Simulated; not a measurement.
# TiAsPd, relaxed

Aim: in TiAsPd, a borrowed structure type, volume estimated, relax cell and atoms at 5 GPa, then read levels, charges and fields where it ends.

Method: DFT, r2SCAN, no spin polarisation, plane waves, PAW.

## 1. The system as given

Symmetry: P-62m, No. 189, hexagonal system. Conventional cell: a = 6.747 Å, b = 6.747 Å, c = 3.780 Å, α = 90.00°, β = 90.00°, γ = 120.00°. Pd (site symmetry m2m) has 4 As at 2.54 to 2.57 Å and 2 Ti at 2.91 Å as nearest neighbours. Ti (site symmetry m2m) is surrounded by 5 As at 2.78 to 2.79 Å and 6 Pd at 2.91 to 3.09 Å. As (site symmetry -6) has 3 Pd at 2.54 Å and 6 Ti at 2.78 Å as nearest neighbours. As (site symmetry -62m) is surrounded by 6 Pd at 2.57 Å and 3 Ti at 2.79 Å.

As a file:

```
Pd Ti As
1.0
     6.74667    0.00000    0.00000
    -3.37334    5.84279    0.00000
     0.00000    0.00000    3.78030
Pd Ti As
3 3 3
Direct
  0.25850 0.00000 0.50000
  0.74150 0.74150 0.50000
  0.00000 0.25850 0.50000
  0.58630 0.00000 0.00000
  0.41370 0.41370 0.00000
  0.00000 0.58630 0.00000
  0.33333 0.66667 0.50000
  0.66667 0.33333 0.50000
  0.00000 0.00000 0.00000
```

It starts from an earlier solution of the starting cell (checkpoint.read).

## 2. The relaxation

File input.yaml:

```yaml
crystal:
  lattice:
    - [6.746669, 0.0, 0.0]
    - [-3.373334, 5.842791, 0.0]
    - [0.0, 0.0, 3.780301]
  atoms:
    - { symbol: Pd, position: [0.2585, 0.0, 0.5] }
    - { symbol: Pd, position: [0.7415, 0.7415, 0.5] }
    - { symbol: Pd, position: [0.0, 0.2585, 0.5] }
    - { symbol: Ti, position: [0.5863, 0.0, 0.0] }
    - { symbol: Ti, position: [0.4137, 0.4137, 0.0] }
    - { symbol: Ti, position: [0.0, 0.5863, 0.0] }
    - { symbol: As, position: [0.33333, 0.66667, 0.5] }
    - { symbol: As, position: [0.66667, 0.33333, 0.5] }
    - { symbol: As, position: [0.0, 0.0, 0.0] }
  symmetry: { tolerance: 0.0003 }
kpoints:
  mp_grid: { grid: [6, 6, 9], shift: [0, 0, 0] }
magnetization:
  spin_polarized: false
scf:
  occupations: { method: fermi_dirac }
  lower_state_search: "off"
hamiltonian:
  pseudopotentials: { kind: paw }
  xc: r2scan
basis:
  ecutwfc: 500
  fft_grid_basis: typed
relax:
  max_steps: 80
  cell: { p_target: 5.0 }
output:
  forces: true
  stress: true
  eigenvalues: true
  bader: true
  populations: true
  elf: true
  write_potential: true
  volumetric_format: npy
  dos:
    e_range: [-12, 8]
    de: 0.05
    projected: { site_lists: { As: [As], Pd: [Pd], Ti: [Ti] } }
checkpoint:
  read: saved_state
```

Started as:

```bash
$ dft run input.yaml --threads 2 --pin off --max-ram 2560MiB --backend cpu --events-out ev --progress --plain --runs-dir out
```

The program printed:

```text
Warning: the atoms were moved onto the symmetric positions of the space group found under crystal.symmetry.tolerance 3.0e-4 (fractional; no operation is sought that the atoms, as they stand in a round, miss by more than twice it, and no atom is moved by as much as it), and the run uses the moved positions. Before a round's move an operation carried an atom to 6.75e-5 Å from where it should land, the largest such distance. Atom 6 (counting from 0) moved farthest, by 3.90e-5 Å; the longest move in fractions of the cell, of whichever atom, is 0.01 of the tolerance, in 1 round. To run the atoms as typed, lower crystal.symmetry.tolerance until the operations that they miss are no longer found, or set crystal.symmetry.detect: false (a key that needs symmetry detection or time reversal refuses this as the deck is read). The positions used, in the order of the run's atom list: position: [0.2585, 0.0, 0.5]; position: [0.7415, 0.7415, 0.5]; position: [0.0, 0.2585, 0.5]; position: [0.5863, 0.0, 0.0]; position: [0.4137, 0.4137, 0.0]; position: [0.0, 0.5863, 0.0]; position: [0.3333333333333333, 0.6666666666666666, 0.5]; position: [0.6666666666666666, 0.3333333333333333, 0.5]; position: [0.0, 0.0, 0.0]; The lattice was moved too: crystal.lattice misses the space group found at crystal.symmetry.tolerance 3.0e-4 in a digit that the deck types, which is why this is a warning: making the lattice exact moves one of its numbers by a whole unit of that number's last typed decimal, or more. The operation that it misses by the most changes a squared length by the fraction 1.35e-6. The run uses the lattice that is a stretch of the typed one, with no rotation, onto the one that keeps every operation to a double's rounding (on a very oblique basis the stretch itself rounds by more); the deck's lattice vector that moved farthest moved by 2.47e-6 Å. To run the lattice as typed, set crystal.symmetry.tolerance under 1.71e-7, the least fraction by which an operation that the lattice misses changes a squared length (the same key also sets how far an atom may lie from its image, so lowering it can lose operations that the atoms keep only within it), or set crystal.symmetry.detect: false, as for the atoms. crystal.lattice made exact, in Å and degrees: [[6.746671456669176, -2.88675134648112e-7, 0.0], [-3.373335478334588, 5.842789016800437, 0.0], [0.0, 0.0, 3.780301]]. Pasted over the deck's crystal.lattice, beside positions in fractional coordinates, it runs the same cell (given as lengths and angles, that cell in the form's own orientation, a rigid turn of the misfit's size from the one run here, for which a checkpoint.post_process_only pass over this run's state can be refused: where this run relaxes nothing, give such a pass this deck's own crystal.lattice, as typed; behind a relaxation, as crystal.lattice, the state's own cell, identity.cell in its checkpoint.json), and a matrix so pasted ends this notice, except on a very skew basis of the lattice, where the rounding of the pasted numbers themselves can read as a misfit: the cell is then moved again, and that move is told again. The lattice as run is in this notice's lattice.as_run_ang field (Run.prep()["deck_notices"] in Python, the deck_notice line of an events file, deck_notices of dft run --dry-run=json, or deck_notices in record.json in the deck's checkpoint.write directory).
Warning: RAYON_NUM_THREADS=2 ignored (pool sized by the plan → 2); use --threads N
Engine: dft, x86_64-unknown-linux-gnu
Pseudopotentials: kind: paw
Pseudopotential: Pd, paw, valence charge 18, recommended cutoff 500 eV (meta_gga), Pd.paw
Pseudopotential: Ti, paw, valence charge 12, recommended cutoff 500 eV (meta_gga), Ti.paw
Pseudopotential: As, paw, valence charge 15, recommended cutoff 500 eV (meta_gga), As.paw
Functional definition: r2SCAN
  parameter k0 = 0.174
  parameter k1 = 0.065
  parameter a1 = 4.9479
  exchange = r2scan_x(k0 = k0, k1 = k1, a1 = a1)
  correlation = r2scan_c
Crystal: 9 atoms, lattice volume = 149.017 Å³
Basis set: ecut = 500 eV, 3805 PW (Γ), exchange–correlation on 200×200×120 points (64 copies of the dense FFT grid, shifted against one another)
Bands: 81, of which v1, the nominal top of the filled ones, is band 68 counted from 1 (67 counted from 0)
Symmetry: 12 space group operations
Space group: P-62m (ITA 189), of the structure as read, at distance tolerance 1.6e-3 Å
k-points: 35 of 324 (time reversal used)
Non-local potential: Pd, projectors of the file, l = 0: 2, l = 1: 2, l = 2: 2, l = 3: 1
Non-local potential: Ti, projectors of the file, l = 0: 3, l = 1: 2, l = 2: 3, l = 3: 1
Non-local potential: As, projectors of the file, l = 0: 2, l = 1: 2, l = 2: 3, l = 3: 1
PAW form: soft (Blöchl's): semilocal exchange-correlation on the pseudo side does not see the compensation charge
PAW frozen core: Pd, regenerated for the run's functional (the file was generated under x = pbe(κ = 0.804, μ = 0.2195149727645171), c = pbe(β = 0.06672455060314922))
PAW frozen core: Ti, regenerated for the run's functional (the file was generated under x = pbe(κ = 0.804, μ = 0.2195149727645171), c = pbe(β = 0.06672455060314922))
PAW frozen core: As, regenerated for the run's functional (the file was generated under x = pbe(κ = 0.804, μ = 0.2195149727645171), c = pbe(β = 0.06672455060314922))
PAW one-centre angular grid: Pd, 590 points (default); XC on 160 Gauss nodes
PAW one-centre angular grid: Ti, 590 points (default); XC on 160 Gauss nodes
PAW one-centre angular grid: As, 590 points (default); XC on 160 Gauss nodes
Initial density: read from a saved state, or passed on in memory by an earlier SCF of this step, an earlier step, the calling program or the single point that the run made first
Initial wavefunctions: pseudopotential atomic-orbital guess
Functional: x = r2scan, c = r2scan; τ floored in thin density (d = 2e-4 eV/Å³)
iter 1 solved again at ethr=1.03e-6 eV; its pass at ethr=3.10e-3 eV (dr2=1.39e-3 eV) is discarded
SCF iter   1: F=-43070.824967 eV  HF=-43070.817299 eV  |F-HF|=7.67e-3  |Δ(HF+E_count)|=         —  Δρ=1.32e-3  dr2=1.45e-3  dr2_τ=3.86e-3  ethr=1.03e-6  ⟨swp⟩=2.9  Hψ=15654  notcnv=0
preconditioner: auto → Kerker (q_TF=auto, 2.684 Å⁻¹)  [metal: Δε(μ)=0.009 eV  Ē_g=6.046 eV  σ=0.100 eV  W_gap=0.02  n_scr=44 (ndim 8)  ℏωp=23.0 eV  f_vac=0.000  D(μ)=9.18/eV (n_scr^D=100)]
SCF iter   2: F=-43070.826083 eV  HF=-43070.825953 eV  |F-HF|=1.30e-4  |Δ(HF+E_count)|=   8.65e-3  Δρ=7.01e-4  dr2=5.72e-4  dr2_τ=1.16e-4  ethr=1.03e-6  ⟨swp⟩=2.0  Hψ=5080  notcnv=0
SCF iter   3: F=-43070.826340 eV  HF=-43070.826441 eV  |F-HF|=1.01e-4  |Δ(HF+E_count)|=   4.88e-4  Δρ=2.87e-4  dr2=1.74e-4  dr2_τ=1.63e-5  ethr=4.24e-7  ⟨swp⟩=2.0  Hψ=3882  notcnv=0
SCF iter   4: F=-43070.826414 eV  HF=-43070.826446 eV  |F-HF|=3.21e-5  |Δ(HF+E_count)|=   4.76e-6  Δρ=1.36e-4  dr2=4.90e-5  dr2_τ=2.96e-6  ethr=1.29e-7  ⟨swp⟩=2.0  Hψ=3903  notcnv=0
SCF iter   5: F=-43070.826278 eV  HF=-43070.826274 eV  |F-HF|=3.77e-6  |Δ(HF+E_count)|=   1.71e-4  Δρ=7.27e-5  dr2=3.93e-6  dr2_τ=9.36e-7  ethr=3.63e-8  ⟨swp⟩=2.0  Hψ=3213  notcnv=0
SCF iter   6: F=-43070.826280 eV  HF=-43070.826279 eV  |F-HF|=2.49e-7  |Δ(HF+E_count)|=   4.86e-6  Δρ=1.68e-5  dr2=5.11e-7  dr2_τ=4.12e-8  ethr=2.91e-9  ⟨swp⟩=2.0  Hψ=4562  notcnv=0
SCF iter   7: F=-43070.826280 eV  HF=-43070.826280 eV  |F-HF|=3.17e-8  |Δ(HF+E_count)|=   4.57e-7  Δρ=6.15e-6  dr2=7.27e-8  dr2_τ=3.26e-9  ethr=7.41e-11  ⟨swp⟩=6.1  Hψ=18221  notcnv=0
SCF 1 converged in 7 iterations: F = -43070.826280 eV  dr2 = 7.27e-8
relax step   1: F+E_penalty+E_count = -43070.82627971 eV  Δ(F+E_penalty+E_count) = +0.000e0 eV  max|allowed force component| = 3.943e-1 eV/Å  Δτ_max = 0.0000 Å  P = -7.809 GPa  Ω = 149.017 Å³  (7 SCF iters, dr2 threshold 1.00e-7 eV, accepted)
Crystal: 9 atoms, lattice volume = 129.613 Å³
Basis set: ecut = 500 eV, 3331 PW (Γ), exchange–correlation on 200×200×120 points (64 copies of the dense FFT grid, shifted against one another)
Initial density: handed on by an earlier stage of this run
Initial wavefunctions: those handed on with the density
SCF iter   1: F=-43064.562490 eV  HF=-43069.299356 eV  |F-HF|=4.74e0  |Δ(HF+E_count)|=         —  Δρ=5.36e-2  dr2=7.29e0  dr2_τ=3.06e0  ethr=3.10e-3  ⟨swp⟩=5.1  Hψ=8889  notcnv=0
preconditioner: auto → Kerker (q_TF=auto, 2.747 Å⁻¹)  [metal: Δε(μ)=0.000 eV  Ē_g=6.632 eV  σ=0.100 eV  W_gap=0.00  n_scr=44 (ndim 8)  ℏωp=24.6 eV  f_vac=0.000  D(μ)=7.62/eV (n_scr^D=68)]
SCF iter   2: F=-43069.910277 eV  HF=-43070.636491 eV  |F-HF|=7.26e-1  |Δ(HF+E_count)|=    1.34e0  Δρ=2.86e-2  dr2=9.48e-1  dr2_τ=2.85e-1  ethr=3.10e-3  ⟨swp⟩=2.1  Hψ=4705  notcnv=0
SCF iter   3: F=-43070.544171 eV  HF=-43070.572612 eV  |F-HF|=2.84e-2  |Δ(HF+E_count)|=   6.39e-2  Δρ=8.96e-3  dr2=8.37e-2  dr2_τ=5.14e-3  ethr=7.02e-4  ⟨swp⟩=2.1  Hψ=3920  notcnv=0
SCF iter   4: F=-43070.538478 eV  HF=-43070.567972 eV  |F-HF|=2.95e-2  |Δ(HF+E_count)|=   4.64e-3  Δρ=3.25e-3  dr2=3.40e-2  dr2_τ=1.06e-3  ethr=6.20e-5  ⟨swp⟩=2.0  Hψ=5653  notcnv=0
SCF iter   5: F=-43070.562106 eV  HF=-43070.564026 eV  |F-HF|=1.92e-3  |Δ(HF+E_count)|=   3.95e-3  Δρ=9.70e-4  dr2=2.65e-3  dr2_τ=7.78e-5  ethr=2.52e-5  ⟨swp⟩=2.9  Hψ=4788  notcnv=0
SCF iter   6: F=-43070.563928 eV  HF=-43070.563901 eV  |F-HF|=2.73e-5  |Δ(HF+E_count)|=   1.25e-4  Δρ=3.74e-4  dr2=1.84e-4  dr2_τ=9.08e-6  ethr=1.96e-6  ⟨swp⟩=2.0  Hψ=4589  notcnv=0
SCF iter   7: F=-43070.563859 eV  HF=-43070.563860 eV  |F-HF|=1.11e-6  |Δ(HF+E_count)|=   4.09e-5  Δρ=8.96e-5  dr2=1.58e-5  dr2_τ=5.78e-7  ethr=1.37e-7  ⟨swp⟩=2.0  Hψ=4559  notcnv=0
SCF iter   8: F=-43070.563866 eV  HF=-43070.563866 eV  |F-HF|=1.61e-7  |Δ(HF+E_count)|=   6.61e-6  Δρ=3.73e-5  dr2=2.01e-6  dr2_τ=1.20e-7  ethr=1.17e-8  ⟨swp⟩=2.0  Hψ=3871  notcnv=0
SCF iter   9: F=-43070.563867 eV  HF=-43070.563867 eV  |F-HF|=1.43e-7  |Δ(HF+E_count)|=   8.62e-7  Δρ=1.39e-5  dr2=3.07e-7  dr2_τ=2.19e-8  ethr=6.67e-10  ⟨swp⟩=9.2  Hψ=21475  notcnv=0
SCF 2 converged in 9 iterations: F = -43070.563867 eV  dr2 = 3.07e-7
relax step   2: F+E_penalty+E_count = -43070.56386695 eV  Δ(F+E_penalty+E_count) = +2.624e-1 eV  max|allowed force component| = 4.249e-1 eV/Å  Δτ_max = 0.0928 Å  P = +16.767 GPa  Ω = 129.613 Å³  energy of the carried Pulay correction = +1.871e-2 eV  (9 SCF iters, dr2 threshold 9.00e-7 eV, accepted)
Crystal: 9 atoms, lattice volume = 138.090 Å³
Basis set: ecut = 500 eV, 3535 PW (Γ), exchange–correlation on 200×200×120 points (64 copies of the dense FFT grid, shifted against one another)
iter 1 solved again at ethr=1.09e-3 eV; its pass at ethr=3.10e-3 eV (dr2=1.48e0 eV) is discarded
SCF iter   1: F=-43069.883238 eV  HF=-43070.546572 eV  |F-HF|=6.63e-1  |Δ(HF+E_count)|=         —  Δρ=2.39e-2  dr2=1.49e0  dr2_τ=8.35e-1  ethr=1.09e-3  ⟨swp⟩=1.0  Hψ=12053  notcnv=0
preconditioner: auto → Kerker (q_TF=auto, 2.718 Å⁻¹)  [metal: Δε(μ)=0.006 eV  Ē_g=6.769 eV  σ=0.100 eV  W_gap=0.01  n_scr=44 (ndim 8)  ℏωp=23.9 eV  f_vac=0.000  D(μ)=8.17/eV (n_scr^D=68)]
SCF iter   2: F=-43070.978714 eV  HF=-43071.110892 eV  |F-HF|=1.32e-1  |Δ(HF+E_count)|=   5.64e-1  Δρ=1.26e-2  dr2=1.85e-1  dr2_τ=5.70e-2  ethr=1.09e-3  ⟨swp⟩=2.1  Hψ=4322  notcnv=0
SCF iter   3: F=-43071.090298 eV  HF=-43071.102625 eV  |F-HF|=1.23e-2  |Δ(HF+E_count)|=   8.27e-3  Δρ=4.28e-3  dr2=2.84e-2  dr2_τ=1.04e-3  ethr=1.37e-4  ⟨swp⟩=2.0  Hψ=3810  notcnv=0
SCF iter   4: F=-43071.095710 eV  HF=-43071.100150 eV  |F-HF|=4.44e-3  |Δ(HF+E_count)|=   2.47e-3  Δρ=1.94e-3  dr2=5.53e-3  dr2_τ=6.48e-4  ethr=2.10e-5  ⟨swp⟩=2.0  Hψ=5153  notcnv=0
SCF iter   5: F=-43071.098873 eV  HF=-43071.099045 eV  |F-HF|=1.73e-4  |Δ(HF+E_count)|=   1.11e-3  Δρ=7.05e-4  dr2=5.32e-4  dr2_τ=3.26e-5  ethr=4.10e-6  ⟨swp⟩=2.0  Hψ=4322  notcnv=0
SCF iter   6: F=-43071.098927 eV  HF=-43071.098946 eV  |F-HF|=1.93e-5  |Δ(HF+E_count)|=   9.91e-5  Δρ=1.89e-4  dr2=7.67e-5  dr2_τ=2.77e-6  ethr=3.94e-7  ⟨swp⟩=2.0  Hψ=4992  notcnv=0
SCF iter   7: F=-43071.098947 eV  HF=-43071.098967 eV  |F-HF|=2.04e-5  |Δ(HF+E_count)|=   2.10e-5  Δρ=8.90e-5  dr2=2.03e-5  dr2_τ=4.57e-7  ethr=5.68e-8  ⟨swp⟩=2.0  Hψ=4699  notcnv=0
SCF iter   8: F=-43071.098965 eV  HF=-43071.098964 eV  |F-HF|=2.94e-7  |Δ(HF+E_count)|=   3.13e-6  Δρ=3.75e-5  dr2=2.30e-6  dr2_τ=5.21e-8  ethr=1.51e-8  ⟨swp⟩=2.0  Hψ=4691  notcnv=0
SCF iter   9: F=-43071.098966 eV  HF=-43071.098966 eV  |F-HF|=3.09e-8  |Δ(HF+E_count)|=   1.51e-6  Δρ=1.22e-5  dr2=2.41e-7  dr2_τ=8.46e-9  ethr=6.67e-10  ⟨swp⟩=9.1  Hψ=21414  notcnv=0
SCF 3 converged in 9 iterations: F = -43071.098966 eV  dr2 = 2.41e-7
```

(Part 1 of 2 ends here.)

Time and hardware: the run behind this (9 atoms in its input) took 3.4 min of wall time on 2 threads of AMD EPYC 9R45 (Zen 5), with a peak memory of 1 GiB. The host was shared with other jobs. The program was a development build.
